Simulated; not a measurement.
# ZnAuC2N2: from a guess to a relaxed structure, part 4 of 4

Where does this trial cell of ZnAuC2N2 go when cell and atoms are let free?

DFT PBE, scalar-relativistic, plane waves, PAW.

### 7 Changing settings: mp_grid.grid [6, 6, 2], dr2_threshold 1.0e-06

Input file input.yaml:

```yaml
crystal:
  lattice:
    - [3.429180109, 0.0028308085, -0.0547011623]
    - [1.7089951381, 2.9720943293, -0.0738791258]
    - [0.1853562785, 0.1798148766, 9.9549743724]
  atoms:
    - { symbol: Zn, position: [0.0, 0.0, 0.0] }
    - { symbol: C, position: [0.9998652488, 0.9997017414, 0.8134338366] }
    - { symbol: C, position: [0.0001347512, 0.0002982586, 0.1865661634] }
    - { symbol: Au, position: [0.0, 0.0, 0.5] }
    - { symbol: "N", position: [1.0000429807, 1.0001742341, 0.6961094012] }
    - { symbol: "N", position: [-4.29807e-05, -0.0001742341, 0.3038905988] }
basis:
  ecutwfc: 420
kpoints:
  mp_grid: { grid: [6, 6, 2] }
hamiltonian:
  xc: pbe
scf:
  occupations: { method: gaussian, width: 0.1 }
  convergence: { dr2_threshold: 1.0e-06 }
output:
  forces: true
  eigenvalues: true
  stress: true
```

Command:

```sh
> dft run input.yaml --threads 1 --pin off --max-ram 2560MiB --backend cpu --events-out ev --progress --plain --runs-dir out
```

Log, shortened:

```text
Warning: scf.convergence.dr2_threshold = 1e-6 eV is looser than this run's default, which is 1e-7 eV or tighter. The error in the forces grows as the threshold's square root, so leave the key out unless less accurate forces are enough
Warning: output.stress: scf.convergence.dr2_threshold = 1e-6 eV is looser than the 6e-10 eV advised for a printed stress (1e-10 eV for each atom of the cell: 6). What an SCF threshold leaves in a stress goes as its square root, and in the free energy as the threshold itself, and one [...]
Warning: RAYON_NUM_THREADS=1 ignored (pool sized by the plan → 1); use --threads N
[...]
Pseudopotentials: kind: paw
[...]
Free energy (F): -17734.968050 eV
[...]
E sigma→0 (E₀):  -17734.964132 eV
Entropy (-TS):   -0.007836 eV (-1.306 meV/atom)
Fermi energy:    6.140576 eV
[...]
--- Forces (eV/Å), atoms counted from 1 ---
  atom   1  Zn     0.00000000     0.00000000     0.00000000
  atom   2  C      0.00388588     0.00383488    -0.01925934
  atom   3  C     -0.00388588    -0.00383488     0.01925934
  atom   4  Au     0.00000000     0.00000000     0.00000000
  atom   5  N     -0.00299401    -0.00303316     0.03719009
  atom   6  N      0.00299401     0.00303316    -0.03719009
[...]
--- Stress (GPa, compression-positive) ---
        0.085087       0.004930      -0.011097
        0.004930       0.081183      -0.009566
       -0.011097      -0.009566       0.145892
  P = ⅓ Tr σ = 0.1041 GPa (1.041 kbar)
--- Band table (eV; the first three rows and the last of 40) ---
[...]
```

Wall time 6.3 s (1 thread of Intel Xeon at 2.80GHz (Skylake/Cascade Lake), shared host); peak memory 0.48 GiB.

| run | ending | energy change | pressure (GPa) | gap (eV) | force (eV/Å) | cycles | time |
| --- | --- | --- | --- | --- | --- | --- | --- |
| step 6 | converged | 0 | 0.0 | 0.00 | 0.01 | - | 4.1 min |
| variant | converged | +3.1 meV/atom | 0.1 | 0.00 | 0.04 | 8 | 6.3 s |

Changing the k-point mesh and convergence setting moves the energy by +3.1 meV/atom, and the largest force goes from 0.01 to 0.04 eV/Å. Sampling errors of the energy have no fixed sign. The other settings changed steer the path, not the converged energy, so the shift is the mesh's. These settings are too coarse to quote as the system's properties.

### 8 What came out

The summary covers parts 1 to 4. Changes of volume or cell count from the first structure of part 1.

| quantity | value |
| --- | --- |
| symmetry at the end (tolerance 0.05 Å) | space group P6/mmm (No. 191) |
| conventional cell | a = 3.431 Å, b = 3.431 Å, c = 9.958 Å, α = 90.00°, β = 90.00°, γ = 120.00° |
| volume | 16.91 Å³/atom |
| energy over the elements (uncorrected; H, N, O, F and Cl as molecules) | +0.55 eV/atom |
| gap on the mesh | none (metal) |

What this shows: The symmetry goes from space group P-1 (No. 2) to space group P6/mmm (No. 191) (read at 0.05 Å; 0.001 Å gives P-1 (No. 2)), and the volume per atom shrinks by 17.9 % from the first guess. With a positive formation energy it can't be a ground state. No finished test with a distortion of lower symmetry is shown, so the end may be a saddle point. Spin-orbit coupling is left out for Au. A spin-polarised run here lost its starting moments, which speaks against magnetism, though one start doesn't rule it out. Other magnetic orders were not searched.
